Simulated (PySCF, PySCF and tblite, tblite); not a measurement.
# C8H13FS: telling isomers apart by computed NMR, part 4 of 4

PySCF and tblite. Atoms count from 0.

## (14) Boltzmann average, isomer B: properties at KT3/pcSseg-1 in acetone

The job: settings as JSON, then the geometry in Å.

```
{"job": {"study": "conf", "smiles": "CS[C@@H]1C2(CCC2)[C@@]1(C)F", "search": {"seed": 9134, "n_embed": 60, "ff_keep": 14, "window": 2.5, "nmax": 3, "temps": [250, 298.15, 350], "t_ref": 298.15, "order": 0.001}, "level": {"nmr": {"xc": "KT3", "basis": "pcSseg-1", "solvent": "acetone", "grid": 1}, "sp": {"xc": "HF", "basis": "pcseg-1", "solvent": "acetone"}, "change": "KT3/pcSseg-1; solvent acetone; energies HF/pcseg-1; grid level 1"}, "kind": "conf"}, "charge": 0, "multiplicity": 1}
C      2.817512    -1.126722    -0.145918
S      2.222076     0.581560    -0.330993
C      0.816134     0.463869     0.777071
C     -0.319812     1.442045     0.673773
C     -0.330467     2.586918    -0.298534
F     -0.876552     1.798863     1.884274
C     -0.527710     0.020578     0.259681
C     -1.431905    -1.019560     0.901271
C     -1.716232    -1.591766    -0.499552
C     -0.855605    -0.484011    -1.135177
H      3.135140    -1.288501     0.880445
H      2.024877    -1.818397    -0.413969
H      3.660388    -1.241954    -0.818800
H      1.098802     0.151562     1.775654
H     -1.356339     2.875522    -0.520929
H      0.187553     3.439815     0.135172
H      0.175009     2.294391    -1.213645
H     -0.929036    -1.698554     1.588613
H     -2.297826    -0.591263     1.403280
H     -2.763062    -1.573284    -0.791515
H     -1.326635    -2.595892    -0.651077
H      0.004779    -0.825217    -1.709059
H     -1.415840     0.226984    -1.739985
```

The log of the run:

```text
conformer  sym    E(xTB)   E(DFT)   G(298.15 K)  weight  dipole/D
    1     C1      0.000    0.310    0.307   0.3733    0.773
    2     C1      0.309    0.000    0.000   0.6267    3.109

mean shielding (ppm) by class
class atoms           250 K   298.15 K      350 K
  0 C  0            163.164    163.163    163.161
  1 S  1            560.006     559.74    559.535
  2 C  2            141.471    141.479    141.486
  3 C  3             98.565     98.517      98.48
  4 C  4            168.208    168.259    168.298
  5 F  5            358.267    358.341    358.398
  6 C  6            150.808    150.829    150.846
  7 C  7            156.803    156.799    156.796
  8 C  8            166.604    166.592    166.583
  9 C  9            159.907     159.88    159.858
 10 H  10,11,12      29.448     29.448     29.448
 11 H  13            29.546     29.545     29.545
 12 H  14,15,16      30.166     30.159     30.155
 13 H  17            29.493      29.49     29.487
 14 H  18            29.062     29.061     29.061
 15 H  19            29.574     29.575     29.576
 16 H  20            29.478     29.478     29.478
 17 H  21            29.643     29.646     29.649
 18 H  22             29.56     29.559     29.558
```

It took 75 s on 1 thread of AMD EPYC 7B13, shared host. This counts the runs that the step sums up.

Against the first level, at 298 K (shieldings, ppm; largest changes first):

```csv
atoms,PBE0/pcSseg-1 in chloroform,KT3/pcSseg-1 in acetone,change
F5,374.3,358.3,-16.0
S1,571,560,-12
C8,172.0,166.6,-5.4
C7,162.1,156.8,-5.3
C9,165.1,159.9,-5.2
C6,155.2,150.8,-4.4
C0,166.3,163.2,-3.1
C2,144.3,141.5,-2.8
C4,170.9,168.3,-2.6
C3,100.1,98.5,-1.6
```

Weights: from PBE0/pcSseg-1 in chloroform energies 1: 43 %, 2: 57 %; from HF/pcseg-1 in acetone energies 1: 37 %, 2: 63 % (with a dispersion term where the level has one and the same thermal terms, so they don't follow from the SCF energies alone). Times: 1.9 min and 75 s.

## (15) Assigning the signals

The job: settings as JSON, then the geometry in Å.

```
{"job": {"study": "set", "relation": "diastereomers", "members": [{"smiles": "[CH3:1][S:2][C@@H:3]1[C@:4]([CH3:5])([F:6])[C:7]12[CH2:8][CH2:9][CH2:10]2"}, {"smiles": "[CH3:1][S:2][C@H:3]1[C@:4]([CH3:5])([F:6])[C:7]12[CH2:8][CH2:9][CH2:10]2"}], "charge": 0, "search": {"seed": 9134, "n_embed": 60, "ff_keep": 14, "window": 2.5, "nmax": 3, "temps": [250, 298.15, 350], "t_ref": 298.15, "order": 0.001}, "level": {"nmr": {"xc": "PBE0", "basis": "pcSseg-1", "solvent": "chloroform"}}, "dp4": {"C": [2.0, 10], "H": [0.2, 10]}, "second_levels": [{"nmr": {"xc": "KT3", "basis": "pcSseg-1", "solvent": "acetone", "grid": 1}, "wide": true, "sp": {"xc": "HF", "basis": "pcseg-1", "solvent": "acetone"}, "change": "KT3/pcSseg-1; solvent acetone; energies HF/pcseg-1; grid level 1"}], "kind": "set"}, "charge": 0, "multiplicity": 1}
C      3.257368     0.592845     0.720751
S      1.693749     1.510800     0.839764
C      0.552381     0.125631     0.800842
C      0.405330    -0.743223    -0.425067
C      0.264903    -2.237003    -0.300410
F      1.160154    -0.407981    -1.525151
C     -0.681431     0.211906    -0.056746
C     -1.125069     1.423935    -0.859294
C     -2.577564     1.133134    -0.442299
C     -2.111880    -0.103346     0.348785
H      3.319399    -0.122390     1.536284
H      3.308545     0.093939    -0.241782
H      4.053344     1.324979     0.804215
H      0.470935    -0.373863     1.760136
H      1.247907    -2.699603    -0.226882
H     -0.313539    -2.483220     0.584848
H     -0.239142    -2.634225    -1.179924
H     -0.925088     1.341652    -1.926085
H     -0.716745     2.364589    -0.495069
H     -3.246003     0.908817    -1.269771
H     -3.024290     1.909186     0.173515
H     -2.292872    -0.056538     1.421613
H     -2.485148    -1.053038    -0.032196
```

The log of the run:

```text
isomer  G rel   conformers  SMILES
A     0.499      2   CS[C@H]1C2(CCC2)[C@@]1(C)F
B     0.000      2   CS[C@@H]1C2(CCC2)[C@@]1(C)F

signals of isomer B at the second level: probabilities [0.0, 1.0]
```

The 2 candidates (diastereomers), with energies and dipoles from their ensembles above, at 298 K; shieldings at PBE0/pcSseg-1 in chloroform:

```csv
isomer,SMILES,conformers,ΔE,ΔG,μ rms (D)
A,CS[C@H]1C2(CCC2)[C@@]1(C)F,2,0.46,0.50,3.35
B,CS[C@@H]1C2(CCC2)[C@@]1(C)F,2,0.00,0.00,1.97
```

Energies in kcal/mol.

The signals of isomer B, computed at a second level (KT3/pcSseg-1 in acetone), stand in for a spectrum. The test takes 8 C values, 9 H values (hydrogens on carbon alone). Each candidate's shieldings are matched to them by assigned atoms (like hydrogens of one group may swap) by a straight-line fit, or by a shift alone where signals are few or close (slope 1; a small slope inflates the errors), and the errors are weighed by Student-t tails (C: width 2.0 ppm, H: width 0.2 ppm).

```csv
candidate,C slope,C mean error,C largest,H slope,H mean error,H largest,P(C),P(H),P(all)
A,1.00,2.1,5.2,0.75,0.20,0.52,0.1,0.0,0.0
B,1.04,0.9,1.8,0.93,0.04,0.07,99.9,100.0,100.0
```

Errors in ppm, probabilities in per cent.

## (16) Summary of results

This closing draws on all 4 parts.

| quantity | value |
| --- | --- |
| conformers, isomer A | 2; the first in weight is no. 1 (C1), 57 % at 298 K |
| root-mean-square dipole, isomer A | 3.35 D |
| averaged ¹³C shifts, isomer A (PBE0/pcSseg-1 in chloroform) | 86.3, 42.2, 32.6, 26.7, 22.4, 21.2, 20.9, 15.4 ppm |
| averaged ¹H shifts, isomer A (PBE0/pcSseg-1 in chloroform) | 2.32, 2.31, 2.28, 2.23, 2.16, 2.09, 1.82, 1.66, 1.56 ppm |
| averaged ¹⁹F shifts, isomer A (PBE0/pcSseg-1 in chloroform) | -217.9 ppm |
| conformers, isomer B | 2; the first in weight is no. 2 (C1), 57 % at 298 K |
| root-mean-square dipole, isomer B | 1.97 D |
| averaged ¹³C shifts, isomer B (PBE0/pcSseg-1 in chloroform) | 87.5, 43.3, 32.4, 25.5, 22.5, 21.3, 16.7, 15.6 ppm |
| averaged ¹H shifts, isomer B (PBE0/pcSseg-1 in chloroform) | 2.58, 2.23, 2.19, 2.15, 2.10, 2.09, 2.03, 1.95, 1.57 ppm |
| averaged ¹⁹F shifts, isomer B (PBE0/pcSseg-1 in chloroform) | -200.6 ppm |
| lowest in free energy | A, B, within 0.5 kcal/mol of one another |
| signals of B (KT3/pcSseg-1 in acetone) | best fit B, 100 % |

**Reading.** At 298 K conformer 1 holds 57 % of the ensemble for isomer A (59 % at 250 K, 56 % at 350 K). Among conformers of isomer A over 5 %, H13 differs by 0.30 ppm, while the average moves by 0.01 ppm from 250 to 350 K. At 298 K conformer 2 holds 57 % of the ensemble for isomer B (58 % at 250 K, 56 % at 350 K). xTB puts no. 1 lowest, DFT no. 2. Among conformers of isomer B over 5 %, H14, H15, H16 differ by 0.27 ppm, while the average moves by 0.01 ppm from 250 to 350 K. Going from PBE0/pcSseg-1 in chloroform to KT3/pcSseg-1 in acetone moves F5 of isomer B most, by 16.0 ppm of raw shielding; the energies behind both averages, dispersion terms included where typed, rank the same conformer first. The test names the right isomer, B, with 100 %. The stand-in spectrum is computed, so it shares geometries and errors with the candidates; a measured one would test harder.
